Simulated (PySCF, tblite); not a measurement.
# C4H5BBrN: geometry, infrared bands and NMR shifts

Aim: predict the infrared bands and NMR shifts of C4H5BBrN (`C=C(C)B(Br)C#N`).

The runs use tblite 0.8.0 and PySCF 2.14.0, with density-fitted response routines of our own; the level of theory stands in each step. All values are computed, except where a source is named. Atoms count from 0, in the outputs and in this text.

## Step 1: The molecule as given

12 atoms, charge 0, multiplicity 1; geometry from: force field or distance geometry start.

Bonds of the start (Å): C0–C1 1.32, C1–C2 1.49, C1–B3 1.57, B3–Br4 2.00, B3–C5 1.54, C5–N6 1.16, C0–H7 1.09, C0–H8 1.09, C2–H9 1.11, C2–H10 1.12, C2–H11 1.11.

## Step 2: Optimising the geometry with GFN2-xTB

The job: settings as JSON, then the geometry in Å.

```
{"job": {"kind": "relax", "xc": "GFN2-xTB", "basis": "xTB"}, "charge": 0, "multiplicity": 1}
C     -0.240300     1.462300    -0.646800
C     -0.238500     0.293500    -0.032100
C     -1.405000    -0.627000     0.025400
B      1.106700    -0.101500     0.672300
Br     1.358000     0.226400     2.632700
C      2.077200    -0.940800    -0.172400
N      2.813200    -1.549400    -0.824500
H     -1.111000     1.857700    -1.165300
H      0.648900     2.098100    -0.650200
H     -2.383900    -0.108100     0.044300
H     -1.321300    -1.283700     0.926000
H     -1.302900    -1.328200    -0.835400
```

Launch:

```console
$ OMP_NUM_THREADS=1 python probes_run.py task.json out
```

The driver reads the jobs from task.json and runs them one after another.

The log of the run:

```text
step      E/eV     max force
  0    -524.77383    1.709
  1    -524.87485    2.208
  2    -524.90287    2.851
  3    -525.00049    0.877
  4    -525.01833    0.521
  5    -525.02691    0.245
  6    -525.03031    0.158
  7    -525.03296    0.180
  8    -525.03495    0.162
  9    -525.03743    0.177
 10    -525.04032    0.150
 11    -525.04382    0.216
 12    -525.04714    0.199
 13    -525.04970    0.156
 14    -525.05123    0.108
 15    -525.05211    0.071
 16    -525.05294    0.079
 17    -525.05401    0.089
 18    -525.05525    0.097
 19    -525.05634    0.085
 20    -525.05704    0.083
 21    -525.05752    0.076
 22    -525.05804    0.067
 23    -525.05877    0.085
 24    -525.05966    0.092
 25    -525.06049    0.070
 26    -525.06118    0.075
 27    -525.06186    0.076
 28    -525.06262    0.092
 29    -525.06335    0.083
 30    -525.06396    0.061
 31    -525.06454    0.075
 32    -525.06521    0.076
 33    -525.06599    0.097
 34    -525.06673    0.083
 35    -525.06734    0.055
 36    -525.06787    0.069
 37    -525.06849    0.079
 38    -525.06915    0.135
 39    -525.06966    0.060
 40    -525.07008    0.057
 41    -525.07037    0.052
 42    -525.07071    0.045
 43    -525.07103    0.054
 44    -525.07144    0.051
 45    -525.07182    0.064
 46    -525.07229    0.093
 47    -525.07294    0.115
 48    -525.07410    0.109
 49    -525.07574    0.139
 50    -525.07641    0.202
 51    -525.07686    0.190
 52    -525.07873    0.163
 53    -525.07940    0.062
 54    -525.08001    0.098
 55    -525.08053    0.090
 56    -525.08117    0.077
 57    -525.08186    0.059
 58    -525.08235    0.055
 59    -525.08277    0.055
 60    -525.08333    0.061
 61    -525.08412    0.075
 62    -525.08485    0.066
 63    -525.08517    0.039
 64    -525.08521    0.045
 65    -525.08538    0.034
 66    -525.08546    0.024
 67    -525.08558    0.030
 68    -525.08565    0.040
 69    -525.08572    0.036
 70    -525.08580    0.026
 71    -525.08595    0.027
 72    -525.08622    0.053
 73    -525.08670    0.088
 74    -525.08743    0.125
 75    -525.08832    0.173
 76    -525.08849    0.261
 77    -525.09164    0.219
 78    -525.09345    0.195
 79    -525.08444    1.201
 80    -525.09842    0.367
 81    -525.10250    0.160
 82    -525.10276    1.094
 83    -525.11009    0.486
 84    -525.11448    0.438
 85    -525.11969    0.817
 86    -525.12704    0.438
 87    -525.13378    0.411
 88    -525.14787    0.794
 89    -525.16346    0.460
 90    -525.17891    1.751
 91    -525.18436    1.352
 92    -525.20400    0.941
 93    -525.20239    2.332
 94    -525.21463    0.327
 95    -525.22419    0.366
 96    -525.22963    0.279
 97    -525.23395    0.541
 98    -525.23750    0.524
 99    -525.23975    0.127
100    -525.24094    0.178
101    -525.24186    0.124
102    -525.24381    0.098
103    -525.24554    0.175
104    -525.24718    0.174
105    -525.24902    0.244
106    -525.25157    0.129
107    -525.25407    0.131
108    -525.25559    0.128
109    -525.25631    0.240
110    -525.25688    0.131
111    -525.25753    0.095
112    -525.25808    0.155
113    -525.25868    0.176
114    -525.25934    0.163
115    -525.26002    0.086
116    -525.26055    0.061
117    -525.26097    0.067
118    -525.26139    0.071
119    -525.26186    0.055
120    -525.26244    0.073
121    -525.26323    0.079
122    -525.26431    0.091
123    -525.26560    0.095
124    -525.26668    0.066
125    -525.26663    0.320
126    -525.26794    0.075
127    -525.26829    0.057
128    -525.26875    0.072
129    -525.26934    0.067
130    -525.26976    0.077
131    -525.27103    0.098
132    -525.27317    0.151
133    -525.27515    0.468
134    -525.27489    0.380
135    -525.27500    0.594
136    -525.28004    0.091
137    -525.28073    0.189
138    -525.28104    0.062
139    -525.28119    0.046
140    -525.28127    0.047
141    -525.28131    0.042
142    -525.28133    0.029
143    -525.28135    0.023
144    -525.28138    0.017
145    -525.28141    0.017
146    -525.28145    0.018
147    -525.28149    0.022
148    -525.28154    0.021
149    -525.28157    0.016
150    -525.28158    0.009
```

Along the way: (not every step is listed)

```csv
step,energy from step 0 (eV),largest force (eV/Å)
0,0.0000,1.7086
1,-0.1010,2.2082
2,-0.1290,2.8506
3,-0.2267,0.8767
4,-0.2445,0.5209
5,-0.2531,0.2454
6,-0.2565,0.1577
7,-0.2591,0.1802
8,-0.2611,0.1624
21,-0.2837,0.0760
34,-0.2929,0.0829
47,-0.2991,0.1148
60,-0.3095,0.0606
73,-0.3129,0.0880
86,-0.3532,0.4379
99,-0.4659,0.1269
112,-0.4842,0.1546
125,-0.4928,0.3198
138,-0.5072,0.0622
145,-0.5076,0.0172
146,-0.5076,0.0185
147,-0.5077,0.0219
148,-0.5077,0.0205
149,-0.5077,0.0158
150,-0.5077,0.0091
```

Close pairs (by a distance rule), those that changed most:

| bond | before (Å) | after (Å) | change (Å) |
| --- | --- | --- | --- |
| B3–Br4 | 2.003 | 1.876 | -0.127 |
| C2–H10 | 1.118 | 1.090 | -0.028 |
| C2–H11 | 1.115 | 1.090 | -0.025 |
| C2–H9 | 1.108 | 1.087 | -0.021 |
| C0–C1 | 1.321 | 1.341 | +0.020 |
| C1–B3 | 1.569 | 1.551 | -0.018 |
| C1–C2 | 1.487 | 1.504 | +0.016 |
| C0–H8 | 1.093 | 1.078 | -0.015 |

The end geometry stands in the next job.

## Step 3: Infrared spectrum with GFN2-xTB

The job: settings as JSON, then the geometry in Å.

```
{"job": {"kind": "ir", "xc": "GFN2-xTB", "basis": "xTB"}, "charge": 0, "multiplicity": 1}
C     -0.122795     1.056734    -1.033208
C     -0.230412     0.106268    -0.093977
C     -1.584663    -0.329456     0.392519
B      1.040107    -0.556111     0.500414
Br     0.935042    -1.890412     1.815259
C      2.423359    -0.137912     0.022644
N      3.469664     0.173051    -0.334730
H     -0.989311     1.533624    -1.464535
H      0.834807     1.387800    -1.400871
H     -2.378145     0.222107    -0.105213
H     -1.668918    -0.172278     1.467500
H     -1.727536    -1.394102     0.208170
```

The log of the run:

```text
mode    cm-1     km/mol
  1      44.7      0.25
  2     105.1      5.43
  3     137.2      4.00
  4     148.6      2.50
  5     163.9     14.50
  6     319.6      1.45
  7     345.1      2.97
  8     370.4      0.69
  9     430.1      1.29
 10     543.0      0.31
 11     546.9     46.41
 12     651.3     12.43
 13     902.9     48.60
 14     927.7     23.36
 15     973.6     53.17
 16    1001.7     12.85
 17    1037.9      0.32
 18    1067.5     57.41
 19    1268.5     46.76
 20    1399.8      6.47
 21    1413.0      8.70
 22    1476.5     14.14
 23    1481.7      9.44
 24    1626.9     58.65
 25    2340.0     17.90
 26    3005.6     15.02
 27    3019.9     25.26
 28    3044.5     22.37
 29    3086.6     14.13
 30    3117.7     19.98
```

Which atoms move in the most intense modes:

| cm⁻¹ | km/mol | atoms |
| --- | --- | --- |
| 547 | 46.4 | B3 43 %, C1 26 %, C5 14 % |
| 903 | 48.6 | B3 59 %, C2 14 % |
| 928 | 23.4 | H7 40 %, H8 33 %, C0 25 % |
| 974 | 53.2 | B3 24 %, H8 21 %, H7 16 %, C0 13 % |
| 1068 | 57.4 | B3 44 %, H9 18 %, C2 10 % |
| 1268 | 46.8 | C1 56 %, B3 16 % |
| 1627 | 58.6 | C1 49 %, C0 41 % |
| 3020 | 25.3 | H10 55 %, H11 40 % |

## Step 4: Nuclear shieldings: PBE0/pcSseg-1

The job, as its differences from that of step 3:

```diff
@@ -1,2 +1,2 @@
-{"job": {"kind": "ir", "xc": "GFN2-xTB", "basis": "xTB"}, "charge": 0, "multiplicity": 1}
+{"job": {"kind": "nmr", "xc": "PBE0", "basis": "pcSseg-1"}, "charge": 0, "multiplicity": 1}
 C     -0.122795     1.056734    -1.033208
```

With the program's defaults for keys left out, this is: GIAO PBE0/pcSseg-1 NMR shielding, non-relativistic, gas phase.

The log of the run:

```text
coarse grid: 50712 points
cycle   1  E = -2808.2669362354  dE = -3.740e-01  |g| = 7.924e-01  |ddm| = 3.327e+00
cycle   2  E = -2808.1867842818  dE =  8.015e-02  |g| = 8.117e-01  |ddm| = 8.165e-01
cycle   3  E = -2808.2681311367  dE = -8.135e-02  |g| = 4.803e-01  |ddm| = 7.047e-01
cycle   4  E = -2808.3168057314  dE = -4.867e-02  |g| = 8.808e-02  |ddm| = 2.807e-01
cycle   5  E = -2808.3183270540  dE = -1.521e-03  |g| = 1.780e-02  |ddm| = 8.198e-02
cycle   6  E = -2808.3184085007  dE = -8.145e-05  |g| = 5.182e-03  |ddm| = 1.994e-02
cycle   7  E = -2808.3184141169  dE = -5.616e-06  |g| = 2.148e-03  |ddm| = 5.619e-03
final grid: 106968 points
cycle   8  E = -2808.3184201959  dE =  2.546e-06  |g| = 3.750e-03  |ddm| = 4.988e-03
cycle   9  E = -2808.3184114949  dE =  8.701e-06  |g| = 6.813e-03  |ddm| = 8.404e-03
cycle  10  E = -2808.3184240091  dE = -1.251e-05  |g| = 2.710e-04  |ddm| = 5.383e-03
cycle  11  E = -2808.3184240283  dE = -1.918e-08  |g| = 2.655e-05  |ddm| = 2.398e-04
cycle  12  E = -2808.3184240284  dE = -8.640e-11  |g| = 1.547e-05  |ddm| = 2.713e-05
converged SCF energy = -2808.3184240284

GIAO shielding tensors (ppm)
atom      isotropic    diamagn.    paramagn.     s11        s22        s33       span
  0 C       31.019     254.550    -223.531    -80.802     28.229    145.630    226.432
  1 C       28.102     260.691    -232.588    -86.498     -6.240    177.045    263.543
  2 C      160.099     246.208     -86.110    147.253    152.824    180.219     32.965
  3 B       48.158     190.140    -141.982     -7.535     48.678    103.331    110.866
  4 Br    2054.038    3123.371   -1069.333   1335.284   2049.087   2777.743   1442.459
  5 C       58.359     261.134    -202.775    -63.150    -55.054    293.282    356.432
  6 N     -108.310     336.982    -445.292   -283.430   -243.041    201.541    484.971
  7 H       24.732      31.211      -6.478     21.550     24.271     28.376      6.826
  8 H       24.743      32.083      -7.340     21.905     23.428     28.895      6.990
  9 H       29.736      29.958      -0.221     25.434     28.514     35.262      9.828
 10 H       29.301      29.125       0.176     24.647     29.836     33.419      8.772
 11 H       29.308      29.105       0.202     24.695     29.751     33.476      8.781
```

Run time: 26 s. Hardware: 1 thread of Arm Neoverse V2, shared host; peak memory 0.82 GiB.

The references, computed at this level on geometries of the same kind, shield at (ppm): 1H TMS 31.72, 13C TMS 186.9, 15N NH3 267.7, 11B BF3·OEt2 100.1, 79Br HBr 2622. Their shielding less the atom's gives the shift. The references are single molecules in the gas phase, so shifts against H2O, NH3, PH3, H3PO4 or CFCl3 are not on the usual liquid scales and can be off by tens of ppm. Atoms listed in one row are averaged.

```csv
atoms,environment,σ (ppm),δ (ppm),δ scaled to CDCl3
C1,fully substituted alkene carbon,28.1,158.8,153.1
C0,terminal =CH2 carbon,31.0,155.9,150.2
C5,nitrile carbon,58.4,128.6,123.6
C2,allylic methyl carbon,160.1,26.8,24.3
H7,hydrogen on a terminal =CH2 carbon,24.73,6.98,6.69
H8,hydrogen on a terminal =CH2 carbon,24.74,6.97,6.68
"H9, H10, H11",hydrogen on an allylic methyl carbon,29.45,2.27,2.24
B3,"boron bonded to 2 C, Br",48.2,51.9,–
Br4,bromine bonded to B,2054,568,–
N6,nitrile nitrogen,-108.3,376.0,–
```

The scaled column applies a straight-line fit of computed shieldings to shifts measured in CDCl3, with any fitted terms for Cl, Br or S neighbours (root-mean-square error 0.16 ppm for H, 1.9 ppm for C).

The run also stored atomic charges by several schemes (e):

```
atoms  Mulliken    IAO  Hirshfeld  ESP fit
   C0     -0.05  -0.23      -0.05    -0.52
   C1     -0.58  -0.10      -0.06     0.36
   C2     -0.17  -0.42      -0.12    -0.53
   B3      0.66   0.07       0.16    -0.05
  Br4     -0.19   0.05       0.02    -0.02
   C5     -0.09   0.03       0.00     0.31
   N6     -0.22  -0.18      -0.18    -0.40
```

Mayer bond orders: C0–C1 1.90, C1–C2 1.05, C1–B3 0.97, B3–Br4 1.11, B3–C5 0.94, C5–N6 2.87.

The fields below are evaluated on a grid from the run's orbitals.

Frontier orbitals at PBE0/pcSseg-1, with the share of their density that lies nearest to each atom:

| orbital | energy (eV) | lies on |
| --- | --- | --- |
| HOMO | -8.39 | C0, C1 about 33 % each; Br4 8 % |
| LUMO | -3.03 | B3 40 %; C0 17 %; N6 13 % |

ELF in a plane through or near 10 of the atoms.

Ten even steps from '0' (0.00) to '9' (1.00):
```
0000000000000000000000000000
0000000000000000000000000000
0000000000000000000000000000
0000000000000002100000000000
0000000000241059960000000000
0000000003998489992000000000
0000000002999789970000000000
0002565310598216301783000000
0027997663002785149999100000
0048952856625576869998100000
0037964773947928654873000000
0004667748875744435310000000
0000234444445500254200000000
0000000001564661000000000000
0000000037735487100000000000
0000000168824287400000000000
0000000157886776300000000000
0000000013555432000000000000
0000000000011000000000000000
0000000000000000000000000000
```
The map spans 12.2 Å across and 10.6 Å up, centred on the molecule. Atoms in the plane (x, y in Å): C0 (0.0, 1.5), C1 (0.2, 0.2), C2 (1.6, -0.4), B3 (-1.0, -0.8), Br4 (-0.7, -2.7), C5 (-2.4, -0.3), N6 (-3.5, 0.1), H7 (0.8, 2.2), H8 (-1.0, 1.9), H9 (2.4, 0.4).

On the surface of density 0.002 e/bohr³ the electrostatic potential runs from -1.57 V near N6 to 1.26 V near B3.

## Step 5: Results

| quantity | value |
| --- | --- |
| strongest single infrared mode (GFN2-xTB) | 1627 cm⁻¹, 59 km/mol |
| zero-point energy (GFN2-xTB) | 51.5 kcal/mol |
| 13C shifts against TMS (PBE0/pcSseg-1) | 158.8, 155.9, 128.6, 26.8 ppm |
| 1H shifts against TMS (PBE0/pcSseg-1, means over atoms taken as alike) | 6.98, 6.97, 2.27 ppm |
| 11B shifts against BF3·OEt2 (PBE0/pcSseg-1) | 51.9 ppm |
| 79Br shifts against HBr (PBE0/pcSseg-1) | 568 ppm |
| 15N shifts against NH3 (PBE0/pcSseg-1) | 376.0 ppm |
| surface potential, least and greatest | -1.57 V and 1.26 V |

In words: The optimisation took 150 steps and gained 0.508 eV; among the close pairs (by a distance rule), B3–Br4 changed most, from 2.003 to 1.876 Å. No mode is imaginary among the 30: a minimum at this level. The strongest single mode, at 1627 cm⁻¹, moves mainly C1 and C0. GFN2-xTB is a fitted tight-binding method: band positions and strengths are rough. Its intensities can rank the bands wrongly. The most deshielded carbon is C1 (fully substituted alkene carbon), at 158.8 ppm: the olefinic region. At PBE0/pcSseg-1: The largest span, 1442 ppm, is at Br4, where the paramagnetic term is -1069 ppm. By nearest atom (PBE0/pcSseg-1), the HOMO sits on C0, C1 about 33 % each; Br4 8 % and the LUMO on B3 40 %; C0 17 %. Spin-orbit coupling is left out, which matters for shieldings and couplings at and beside the heavy atoms.
